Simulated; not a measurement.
# Sn3SeS2: a closer look at a trial structure, part 2 of 3

Aim: for this structure of Sn3SeS2, see whether it has a gap, which orbitals make up the states near it and how charge is shared, tighten the relaxation and compute its phonons.

DFT PBE, scalar-relativistic, plane waves, PAW. The steps go on from the part before.

## 3. Relaxing to 0.001 eV/Å, on the response runs' mesh and smearing

Contents of input.yaml:

```yaml
crystal:
  lattice:
    - [2.0870829, -5.9631288, 0.0]
    - [2.0870829, 5.9631288, 0.0]
    - [0.0, 0.0, 12.5507606]
  atoms:
    - { symbol: Sn, position: [0.372869, 0.627131, 0.575909] }
    - { symbol: Sn, position: [0.372869, 0.627131, 0.924091] }
    - { symbol: Sn, position: [0.365441, 0.634559, 0.25] }
    - { symbol: Sn, position: [0.634559, 0.365441, 0.75] }
    - { symbol: Sn, position: [0.627131, 0.372869, 0.075909] }
    - { symbol: Sn, position: [0.627131, 0.372869, 0.424091] }
    - { symbol: Se, position: [0.135496, 0.864504, 0.25] }
    - { symbol: Se, position: [0.864504, 0.135496, 0.75] }
    - { symbol: S, position: [0.155075, 0.844925, 0.585471] }
    - { symbol: S, position: [0.155075, 0.844925, 0.914529] }
    - { symbol: S, position: [0.844925, 0.155075, 0.085471] }
    - { symbol: S, position: [0.844925, 0.155075, 0.414529] }
basis:
  ecutwfc: 420
kpoints:
  mp_grid: { grid: [10, 10, 4] }
hamiltonian:
  xc: pbe
scf:
  occupations: { method: gaussian, width: 0.01 }
output:
  forces: true
  stress: true
  eigenvalues: true
relax:
  adjacent_minimum: "off"
  f_tol: 0.001
  max_steps: 60
  cell: { stress_tol: 0.01 }
```

Command:

```bash
$ dft run input.yaml --threads 4 --pin off --max-ram 8192MiB --backend cpu --events-out ev --progress --plain --runs-dir out
```

Standard output:

```text
Warning: RAYON_NUM_THREADS=4 ignored (pool sized by the plan → 4); use --threads N
Engine: dft, x86_64-unknown-linux-gnu
Pseudopotentials: kind: paw
Pseudopotential: Sn, paw, valence charge 14, recommended cutoff 420 eV (normal), Sn.paw
Pseudopotential: Se, paw, valence charge 16, recommended cutoff 420 eV (normal), Se.paw
Pseudopotential: S, paw, valence charge 6, recommended cutoff 420 eV (normal), S.paw
Functional definition: PBE
  parameter kappa = 0.804
  parameter beta = 0.06672455060314922
  exchange = pbe_x(kappa = kappa, mu = beta*pi^2/3)
  correlation = pbe_c(beta = beta)
Crystal: 12 atoms, lattice volume = 312.402 Å³
Basis set: ecut = 420 eV, 6081 PW (Γ), exchange–correlation on 90×90×180 points (8 copies of the dense FFT grid, shifted against one another)
Bands: 84, of which v1, the nominal top of the filled ones, is band 70 counted from 1 (69 counted from 0)
Symmetry: 8 space group operations
Space group: Cmcm (ITA 63), of the structure as read, at distance tolerance 6.8e-5 Å
k-points: 93 of 400
Non-local potential: Sn, projectors of the file, l = 0: 2, l = 1: 2, l = 2: 2, l = 3: 2
Non-local potential: Se, projectors of the file, l = 0: 2, l = 1: 2, l = 2: 3, l = 3: 1
Non-local potential: S, projectors of the file, l = 0: 2, l = 1: 2, l = 2: 2
PAW form: soft (Blöchl's): semilocal exchange-correlation on the pseudo side does not see the compensation charge
PAW one-centre angular grid: Sn, 590 points (default); XC on 64 Gauss nodes
PAW one-centre angular grid: Se, 590 points (default); XC on 64 Gauss nodes
PAW one-centre angular grid: S, 110 points (default); XC on 64 Gauss nodes
Initial density: superposition of atomic densities (neutral atoms: chi_scale 0, normalization atom), corrected by the library's trained network
Initial wavefunctions: pseudopotential atomic-orbital guess
Functional: x = pbe(κ = 0.804, μ = 0.2195149727645171), c = pbe(β = 0.06672455060314922)
SCF iter   1: F=—  HF=-50696.859504 eV  |F-HF|=—  |Δ(HF+E_count)|=         —  Δρ=1.12e-3  dr2=2.97e-3  ethr=1.77e-3  ⟨swp⟩=6.4  Hψ=30131  notcnv=0  defer=66
preconditioner: auto → Resta (q_TF=auto, 2.387 Å⁻¹)  ε∞=3.0  [insulator: Δε(μ)=0.237 eV  Ē_g=16.269 eV  σ=0.010 eV  W_gap=1.00  n_scr=76 (ndim 8)  ℏωp=23.0 eV  f_vac=0.000  D(μ)=0.00/eV (n_scr^D=0)  ε∞_Penn≈3.0]
SCF iter   2: F=—  HF=-50696.856111 eV  |F-HF|=—  |Δ(HF+E_count)|=   3.39e-3  Δρ=6.53e-4  dr2=1.04e-3  ethr=2.12e-6  ⟨swp⟩=2.8  Hψ=16571  notcnv=0  defer=739
SCF iter   3: F=—  HF=-50696.856623 eV  |F-HF|=—  |Δ(HF+E_count)|=   5.11e-4  Δρ=2.77e-4  dr2=1.78e-4  ethr=7.40e-7  ⟨swp⟩=2.0  Hψ=13216  notcnv=0  defer=739
SCF iter   4: F=—  HF=-50696.856838 eV  |F-HF|=—  |Δ(HF+E_count)|=   2.16e-4  Δρ=5.81e-5  dr2=1.31e-5  ethr=1.27e-7  ⟨swp⟩=2.0  Hψ=9863  notcnv=0  defer=739
SCF iter   5: F=—  HF=-50696.856874 eV  |F-HF|=—  |Δ(HF+E_count)|=   3.56e-5  Δρ=2.46e-5  dr2=1.77e-6  ethr=9.33e-9  ⟨swp⟩=2.0  Hψ=13583  notcnv=0  defer=739
SCF iter   6: F=—  HF=-50696.856873 eV  |F-HF|=—  |Δ(HF+E_count)|=   6.43e-7  Δρ=1.01e-5  dr2=3.38e-7  ethr=1.26e-9  ⟨swp⟩=2.0  Hψ=13583  notcnv=0  defer=739
SCF iter   7: F=-50696.856873 eV  HF=-50696.856873 eV  |F-HF|=1.93e-9  |Δ(HF+E_count)|=   1.69e-8  Δρ=1.58e-6  dr2=1.03e-8  ethr=7.14e-11  ⟨swp⟩=10.7  Hψ=39396  notcnv=0
SCF 1 converged in 7 iterations: F = -50696.856873 eV  dr2 = 1.03e-8
relax step   1: F+E_penalty+E_count = -50696.85687328 eV  Δ(F+E_penalty+E_count) = +0.000e0 eV  max|allowed force component| = 3.964e-3 eV/Å  Δτ_max = 0.0000 Å  P = -0.013 GPa  Ω = 312.402 Å³  (7 SCF iters, dr2 threshold 1.00e-7 eV, accepted)
Crystal: 12 atoms, lattice volume = 312.074 Å³
Basis set: ecut = 420 eV, 6077 PW (Γ), exchange–correlation on 90×90×180 points (8 copies of the dense FFT grid, shifted against one another)
Initial density: handed on by an earlier stage of this run
Initial wavefunctions: those handed on with the density
iter 1 solved again at ethr=5.21e-8 eV; its pass at ethr=3.10e-3 eV (dr2=7.30e-5 eV) is discarded
SCF iter   1: F=—  HF=-50696.856930 eV  |F-HF|=—  |Δ(HF+E_count)|=         —  Δρ=1.29e-4  dr2=7.29e-5  ethr=5.21e-8  ⟨swp⟩=4.0  Hψ=32427  notcnv=0  defer=7
preconditioner: auto → Resta (q_TF=auto, 2.387 Å⁻¹)  ε∞=3.0  [insulator: Δε(μ)=0.226 eV  Ē_g=16.277 eV  σ=0.010 eV  W_gap=1.00  n_scr=76 (ndim 8)  ℏωp=23.0 eV  f_vac=0.000  D(μ)=0.00/eV (n_scr^D=0)  ε∞_Penn≈3.0]
SCF iter   2: F=—  HF=-50696.856920 eV  |F-HF|=—  |Δ(HF+E_count)|=   9.95e-6  Δρ=6.24e-5  dr2=1.18e-5  ethr=5.21e-8  ⟨swp⟩=2.4  Hψ=10998  notcnv=0
SCF iter   3: F=—  HF=-50696.856938 eV  |F-HF|=—  |Δ(HF+E_count)|=   1.81e-5  Δρ=1.81e-5  dr2=1.08e-6  ethr=8.41e-9  ⟨swp⟩=2.1  Hψ=8908  notcnv=0
SCF iter   4: F=—  HF=-50696.856938 eV  |F-HF|=—  |Δ(HF+E_count)|=   4.09e-9  Δρ=3.19e-6  dr2=3.90e-8  ethr=7.73e-10  ⟨swp⟩=2.0  Hψ=9879  notcnv=0
SCF iter   5: F=—  HF=-50696.856938 eV  |F-HF|=—  |Δ(HF+E_count)|=   1.14e-8  Δρ=8.60e-7  dr2=2.65e-9  ethr=2.79e-11  ⟨swp⟩=2.0  Hψ=14322  notcnv=0
SCF iter   6: F=-50696.856938 eV  HF=-50696.856938 eV  |F-HF|=3.27e-10  |Δ(HF+E_count)|=  7.64e-10  Δρ=3.87e-7  dr2=5.37e-10  ethr=1.00e-12  ⟨swp⟩=7.8  Hψ=34833  notcnv=0
SCF 2 converged in 6 iterations: F = -50696.856938 eV  dr2 = 5.37e-10
relax step   2: F+E_penalty+E_count = -50696.85693777 eV  Δ(F+E_penalty+E_count) = -6.449e-5 eV  max|allowed force component| = 3.087e-3 eV/Å  Δτ_max = 0.0028 Å  P = +0.003 GPa  Ω = 312.074 Å³  energy of the carried Pulay correction = +5.368e-5 eV  (6 SCF iters, dr2 threshold 9.82e-10 eV, accepted)
Crystal: 12 atoms, lattice volume = 312.168 Å³
iter 1 solved again at ethr=1.12e-8 eV; its pass at ethr=3.10e-3 eV (dr2=1.57e-5 eV) is discarded
SCF iter   1: F=—  HF=-50696.856918 eV  |F-HF|=—  |Δ(HF+E_count)|=         —  Δρ=8.08e-5  dr2=1.59e-5  ethr=1.12e-8  ⟨swp⟩=3.2  Hψ=31359  notcnv=0  defer=4
preconditioner: auto → Resta (q_TF=auto, 2.387 Å⁻¹)  ε∞=3.0  [insulator: Δε(μ)=0.229 eV  Ē_g=16.278 eV  σ=0.010 eV  W_gap=1.00  n_scr=76 (ndim 8)  ℏωp=23.0 eV  f_vac=0.000  D(μ)=0.00/eV (n_scr^D=0)  ε∞_Penn≈3.0]
SCF iter   2: F=—  HF=-50696.856915 eV  |F-HF|=—  |Δ(HF+E_count)|=   3.03e-6  Δρ=4.06e-5  dr2=3.66e-6  ethr=1.12e-8  ⟨swp⟩=2.6  Hψ=12528  notcnv=0
SCF iter   3: F=—  HF=-50696.856943 eV  |F-HF|=—  |Δ(HF+E_count)|=   2.74e-5  Δρ=7.63e-6  dr2=1.95e-7  ethr=2.62e-9  ⟨swp⟩=2.7  Hψ=13008  notcnv=0
SCF iter   4: F=—  HF=-50696.856943 eV  |F-HF|=—  |Δ(HF+E_count)|=   5.86e-9  Δρ=1.72e-6  dr2=1.15e-8  ethr=1.39e-10  ⟨swp⟩=2.0  Hψ=11893  notcnv=0
SCF iter   5: F=—  HF=-50696.856943 eV  |F-HF|=—  |Δ(HF+E_count)|=   1.46e-9  Δρ=4.77e-7  dr2=6.78e-10  ethr=8.23e-12  ⟨swp⟩=2.0  Hψ=14322  notcnv=0
SCF iter   6: F=-50696.856943 eV  HF=-50696.856943 eV  |F-HF|=7.28e-12  |Δ(HF+E_count)|=  4.66e-10  Δρ=1.72e-7  dr2=1.21e-10  ethr=1.00e-12  ⟨swp⟩=7.4  Hψ=33098  notcnv=0
SCF 3 converged in 6 iterations: F = -50696.856943 eV  dr2 = 1.21e-10
relax step   3: F+E_penalty+E_count = -50696.85694251 eV  Δ(F+E_penalty+E_count) = -4.739e-6 eV  max|allowed force component| = 7.877e-4 eV/Å  Δτ_max = 0.0017 Å  P = +0.003 GPa  Ω = 312.168 Å³  energy of the carried Pulay correction = +3.834e-5 eV  (6 SCF iters, dr2 threshold 5.96e-10 eV, accepted)
Initial wavefunctions: pseudopotential atomic-orbital guess (no wavefunctions were taken with the density)
iter 1 solved again at ethr=2.60e-7 eV; its pass at ethr=3.10e-3 eV (dr2=3.64e-4 eV) is discarded
SCF iter   1: F=—  HF=-50696.856874 eV  |F-HF|=—  |Δ(HF+E_count)|=         —  Δρ=1.56e-6  dr2=5.77e-9  ethr=2.60e-7  ⟨swp⟩=3.8  Hψ=49788  notcnv=0
eigensolver tolerance schedule: the retry pair's looser diagonalisation over-reported the residual by 63200.64 of it (diagonalisation noise at an unbounded share of the residual, at the tolerance the schedule requests for it); recorded, not acted on — ethr = c·dr2/N_el stays at c = 1.0e-1
SCF iter   2: F=—  HF=-50696.856903 eV  |F-HF|=—  |Δ(HF+E_count)|=   2.97e-5  Δρ=1.06e-6  dr2=2.16e-9  ethr=4.12e-12  ⟨swp⟩=4.0  Hψ=22610  notcnv=0
SCF iter   3: F=—  HF=-50696.856903 eV  |F-HF|=—  |Δ(HF+E_count)|=  6.91e-10  Δρ=6.91e-7  dr2=8.21e-10  ethr=1.54e-12  ⟨swp⟩=2.0  Hψ=13385  notcnv=0
SCF iter   4: F=—  HF=-50696.856903 eV  |F-HF|=—  |Δ(HF+E_count)|=  2.33e-10  Δρ=1.31e-7  dr2=4.29e-11  ethr=1.00e-12  ⟨swp⟩=2.0  Hψ=10602  notcnv=0
SCF iter   5: F=—  HF=-50696.856903 eV  |F-HF|=—  |Δ(HF+E_count)|=  1.46e-11  Δρ=4.91e-8  dr2=5.33e-12  ethr=1.00e-12  ⟨swp⟩=1.0  Hψ=7812  notcnv=0
iter 6 did not close the SCF: its close was put off for the readings that it lacked (scf_convergence_deferred on its scf_iter line)
SCF iter   6: F=-50696.856903 eV  HF=-50696.856903 eV  |F-HF|=7.28e-12  |Δ(HF+E_count)|=  1.46e-11  Δρ=1.13e-8  dr2=3.21e-13  ethr=1.00e-12  ⟨swp⟩=1.0  Hψ=7812  notcnv=0
iter 7 did not close the SCF: its close was put off for the readings that it lacked (scf_convergence_deferred on its scf_iter line)
SCF iter   7: F=-50696.856903 eV  HF=-50696.856903 eV  |F-HF|=1.46e-11  |Δ(HF+E_count)|=    0.00e0  Δρ=3.42e-9  dr2=4.58e-14  ethr=1.00e-12  ⟨swp⟩=1.0  Hψ=7812  notcnv=0
iter 8 did not close the SCF: its close was put off for the readings that it lacked (scf_convergence_deferred on its scf_iter line)
SCF iter   8: F=-50696.856903 eV  HF=-50696.856903 eV  |F-HF|=7.28e-12  |Δ(HF+E_count)|=  7.28e-12  Δρ=1.59e-9  dr2=8.22e-15  ethr=1.00e-12  ⟨swp⟩=1.0  Hψ=7812  notcnv=0
iter 9 did not close the SCF: its close was put off for the readings that it lacked (scf_convergence_deferred on its scf_iter line)
SCF iter   9: F=-50696.856903 eV  HF=-50696.856903 eV  |F-HF|=1.46e-11  |Δ(HF+E_count)|=  2.18e-11  Δρ=4.67e-10  dr2=6.35e-16  ethr=1.00e-12  ⟨swp⟩=1.0  Hψ=7812  notcnv=0
SCF iter  10: F=-50696.856903 eV  HF=-50696.856903 eV  |F-HF|=2.91e-11  |Δ(HF+E_count)|=  1.46e-11  Δρ=1.08e-10  dr2=4.14e-17  ethr=1.00e-12  ⟨swp⟩=3.0  Hψ=23278  notcnv=0
SCF 4 converged in 10 iterations: F = -50696.856903 eV  dr2 = 4.14e-17
relax step   4: F+E_penalty+E_count = -50696.85690335 eV  Δ(F+E_penalty+E_count) = +3.917e-5 eV  max|allowed force component| = 7.881e-4 eV/Å  Δτ_max = 0.0000 Å  P = +0.003 GPa  Ω = 312.168 Å³  stress off target by 2.92e-3 GPa  SCF on the basis re-selected at this cell (its energy is not comparable with the rows above)  (10 SCF iters)
basis re-selected at this cell: Δ(F+E_penalty+E_count) = +3.917e-5 eV, ΔP = -0.000 GPa vs the last step (what re-selecting the basis moved, of the pressure what is left beyond the Pulay correction that the steps carried, after the strain that the cell walked since its last selection, with what the two solves' SCF thresholds leave and, on support functions, any second-order correction that the steps lacked; it is no measure of the basis error at this ecutwfc). This SCF's stress stands 2.92e-3 GPa from its target on what of the cell is left free (relax.cell.stress_tol is 1.00e-2 GPa) and its largest allowed force component is 7.88e-4 eV/Å (relax.f_tol is 1.00e-3 eV/Å): within both
SCF converged after 10 iterations
Free energy (F): -50696.856903 eV
Harris-Foulkes:  -50696.856903 eV  (|F-HF|=2.91e-11)
Internal energy: -50696.856903 eV  (E = F + TS)
E sigma→0 (E₀):  -50696.856903 eV
Fermi energy:    8.382993 eV
--- Per-component energies (eV) ---
  E_band       = -1415.025168
  E_kinetic    = 1770.330452
  E_local      = -11717.926503  (includes V_loc(G=0)·N_el)
  E_nonlocal   = -1274.209330
  E_hartree    = 6306.349125
  E_xc         = -2894.566980
  E_vxc        = -1122.938862  (∫ρ·V_xc dr)
  E_paw        = -31022.969280  (= ΣΔE_a)
  E_vpaw       = -1682.977960  (= ΣTr[D̂ρ^β])
  E_aug_tail   = -0.001215  (compensation charges beyond the density's cutoff)
  E_ewald      = -11863.863173
  E_smearing   = -0.000000  (= −TS)
  E_closure    = 0.000000  (closes the sum)
  Σ components = -50696.856903   (vs F -50696.856903, Δ=0.00e0)
--- Forces (eV/Å), atoms counted from 1 ---
  atom   1  Sn     0.00000000    -0.00009148     0.00078806
  atom   2  Sn     0.00000000    -0.00009148    -0.00078806
  atom   3  Sn     0.00000000    -0.00037377    -0.00000000
  atom   4  Sn    -0.00000000     0.00037377     0.00000000
  atom   5  Sn    -0.00000000     0.00009148     0.00078806
  atom   6  Sn    -0.00000000     0.00009148    -0.00078806
  atom   7  Se    -0.00000000     0.00032581     0.00000000
  atom   8  Se     0.00000000    -0.00032581    -0.00000000
  atom   9  S      0.00000000     0.00026297     0.00028106
  atom  10  S      0.00000000     0.00026297    -0.00028106
  atom  11  S     -0.00000000    -0.00026297     0.00028106
  atom  12  S     -0.00000000    -0.00026297    -0.00028106
  max |Σ_I F_I| component: 1.75e-18 eV/Å
--- Stress (GPa, compression-positive) ---
        0.002421      -0.000000      -0.000000
       -0.000000       0.002922       0.000000
       -0.000000       0.000000       0.002230
  P = ⅓ Tr σ = 0.0025 GPa (0.025 kbar)
--- Band table (eV; the first three rows and the last of 93) ---
  k-point 0: bands = ["-39.1840", "-39.1840", "-39.1819", "-39.1819", "-39.1798", "-39.1798", "-39.1749", "-39.1749", "-39.1745", "-39.1745", "-13.3446", "-13.3438", "-13.3354", "-13.3353", "-13.3078", "-13.3009", "-13.3003", "-13.2984", "-13.2942", "-13.2939", "-13.2936", "-13.2897", "-13.2894", "-13.2878", "-13.2857", "-13.2834", "-13.2819", "-13.2802", "-13.2557", "-13.2556", "-13.2553", "-13.2523", "-13.2416", "-13.2368", "-13.2332", "-13.2331", "-13.2327", "-13.2326", "-13.2206", "-13.2164", "-5.5452", "-5.0260", "-4.9957", "-4.1942", "-4.0830", "-3.9984", "0.9088", "0.9280", "1.5546", "1.6282", "2.0239", "2.8700", "3.2534", "3.7792", "3.9505", "4.5656", "4.8127", "5.1467", "5.3789", "5.4614", "5.5786", "6.0179", "6.1072", "6.1393", "6.4590", "6.9284", "7.2762", "7.3756", "7.4016", "7.4242", "9.9070", "9.9097", "10.1006", "10.1395", "10.1549", "10.1996", "10.8848", "11.0690", "11.7425", "12.1459", "12.1596", "12.6812", "12.7402", "12.7506"]
  k-point 1: bands = ["-39.1840", "-39.1840", "-39.1819", "-39.1819", "-39.1798", "-39.1798", "-39.1749", "-39.1749", "-39.1745", "-39.1745", "-13.3444", "-13.3439", "-13.3354", "-13.3353", "-13.3070", "-13.3024", "-13.2995", "-13.2985", "-13.2940", "-13.2939", "-13.2938", "-13.2916", "-13.2878", "-13.2873", "-13.2856", "-13.2842", "-13.2814", "-13.2803", "-13.2557", "-13.2557", "-13.2549", "-13.2528", "-13.2409", "-13.2375", "-13.2332", "-13.2331", "-13.2327", "-13.2326", "-13.2199", "-13.2170", "-5.5087", "-5.2316", "-4.7616", "-4.3054", "-4.0383", "-3.9990", "0.8326", "1.1732", "1.1995", "1.8721", "2.0517", "2.7970", "3.2314", "3.5389", "4.2379", "4.7191", "4.8605", "4.9780", "5.2069", "5.3469", "5.7125", "6.0275", "6.1195", "6.2526", "6.4398", "6.9211", "7.0131", "7.3516", "7.5362", "7.7342", "9.2753", "9.5343", "9.8602", "10.3303", "10.6958", "10.7292", "10.8089", "11.7373", "11.7652", "11.9179", "12.2261", "12.4647", "12.5983", "12.6839"]
  k-point 2: bands = ["-39.1840", "-39.1840", "-39.1819", "-39.1819", "-39.1798", "-39.1798", "-39.1749", "-39.1749", "-39.1745", "-39.1745", "-13.3441", "-13.3441", "-13.3354", "-13.3354", "-13.3049", "-13.3049", "-13.2989", "-13.2989", "-13.2938", "-13.2938", "-13.2933", "-13.2933", "-13.2870", "-13.2870", "-13.2852", "-13.2852", "-13.2807", "-13.2807", "-13.2558", "-13.2558", "-13.2539", "-13.2539", "-13.2392", "-13.2392", "-13.2332", "-13.2332", "-13.2327", "-13.2327", "-13.2184", "-13.2184", "-5.4017", "-5.4017", "-4.5146", "-4.5146", "-4.0071", "-4.0071", "0.9333", "0.9333", "1.5313", "1.5313", "2.4950", "2.4950", "3.3167", "3.3167", "4.6216", "4.6216", "4.9989", "4.9989", "5.0476", "5.0476", "5.8727", "5.8727", "6.3176", "6.3176", "6.5414", "6.5414", "7.1997", "7.1997", "7.8053", "7.8053", "9.1251", "9.1251", "9.9294", "9.9294", "11.3436", "11.3436", "11.4177", "11.4177", "11.6210", "11.6210", "12.4304", "12.4304", "12.6002", "12.6002"]
  k-point 92: bands = ["-39.1840", "-39.1840", "-39.1819", "-39.1819", "-39.1798", "-39.1798", "-39.1749", "-39.1749", "-39.1745", "-39.1745", "-13.3442", "-13.3442", "-13.3351", "-13.3351", "-13.3044", "-13.3044", "-13.2987", "-13.2987", "-13.2928", "-13.2928", "-13.2897", "-13.2897", "-13.2873", "-13.2873", "-13.2871", "-13.2871", "-13.2818", "-13.2818", "-13.2656", "-13.2656", "-13.2475", "-13.2475", "-13.2416", "-13.2416", "-13.2321", "-13.2321", "-13.2252", "-13.2252", "-13.2205", "-13.2205", "-5.2147", "-5.2147", "-4.4940", "-4.4940", "-4.2436", "-4.2436", "0.4522", "0.4522", "0.8140", "0.8140", "2.4506", "2.4506", "4.7480", "4.7480", "5.0486", "5.0486", "5.4980", "5.4980", "5.9867", "5.9867", "6.1400", "6.1400", "6.4354", "6.4354", "6.8464", "6.8464", "7.1828", "7.1828", "7.4130", "7.4130", "8.7655", "8.7655", "9.6681", "9.6681", "10.3031", "10.3031", "10.3481", "10.3481", "10.8841", "10.8841", "11.6588", "11.6588", "12.2128", "12.2128"]
--- Relaxed structure (3 steps of the walk, 3 accepted, 1 SCFs on fresh bases) ---
  F+E_penalty+E_count = -50696.85690335 eV   max|allowed force component| = 7.881e-4 eV/Å   (the final SCF, on the basis selected at the relaxed cell)
  cell:  # Å, volume = 312.1680 Å³
    - [2.0871501212687527, -5.960403969173792, 2.587215200989847e-19]
    - [2.0871501212687527, 5.960403969173792, -2.5872152009898864e-19]
    - [-1.1755826309939842e-32, -5.445382734027933e-19, 12.546686096650925]
  atoms:
    - { symbol: Sn, position: [0.37294581856199854, 0.6270541814380013, 0.5759721944947424] }
    - { symbol: Sn, position: [0.37294581856199854, 0.6270541814380013, 0.9240278055052575] }
    - { symbol: Sn, position: [0.36567568396611916, 0.6343243160338807, 0.25] }
    - { symbol: Sn, position: [0.6343243160338807, 0.36567568396611916, 0.7499999999999999] }
    - { symbol: Sn, position: [0.6270541814380013, 0.37294581856199854, 0.07597219449474236] }
    - { symbol: Sn, position: [0.6270541814380013, 0.37294581856199854, 0.4240278055052575] }
    - { symbol: Se, position: [0.13558247899249765, 0.8644175210075026, 0.25] }
    - { symbol: Se, position: [0.8644175210075026, 0.13558247899249765, 0.7499999999999999] }
    - { symbol: S, position: [0.15508235644489943, 0.8449176435551005, 0.5854357418963758] }
    - { symbol: S, position: [0.15508235644489943, 0.8449176435551005, 0.914564258103624] }
    - { symbol: S, position: [0.8449176435551005, 0.15508235644489943, 0.08543574189637593] }
    - { symbol: S, position: [0.8449176435551005, 0.15508235644489943, 0.41456425810362396] }
```

Wall time 96 s (4 threads of Intel Xeon 6975P-C (Granite Rapids), shared host); peak memory 2.1 GiB.

The steps of the relaxation:

```csv
step,E - E(step 1) (eV/cell),largest force component (eV/Å),pressure (GPa),volume (Å³)
1,0.0000,0.0040,-0.01,312.40
2,-0.0001,0.0031,0.00,312.07
3,-0.0001,0.0008,0.00,312.17
4,0.0000,0.0008,0.00,312.17
```

Step 1 is the start. Step 4 repeats the geometry before it on a plane-wave basis chosen anew for that cell, so its energy need not be comparable with the rows above.

Lengths and angles in the start's conventional setting:

|  | before | after | change |
| --- | --- | --- | --- |
| a (Å) | 4.174 | 4.174 | 0.0 % |
| b (Å) | 11.926 | 11.921 | 0.0 % |
| c (Å) | 12.551 | 12.547 | 0.0 % |
| volume (Å³/atom) | 26.03 | 26.01 | -0.1 % |
| shortest distance (Å) | 2.600 | 2.600 | 0.0 % |
| space group (0.01 Å) | Cmcm | Cmcm | same |

Forces and stress were held to the start's 8 operations: a distortion of lower symmetry was not tested.

(Part 2 of 3 ends here.)
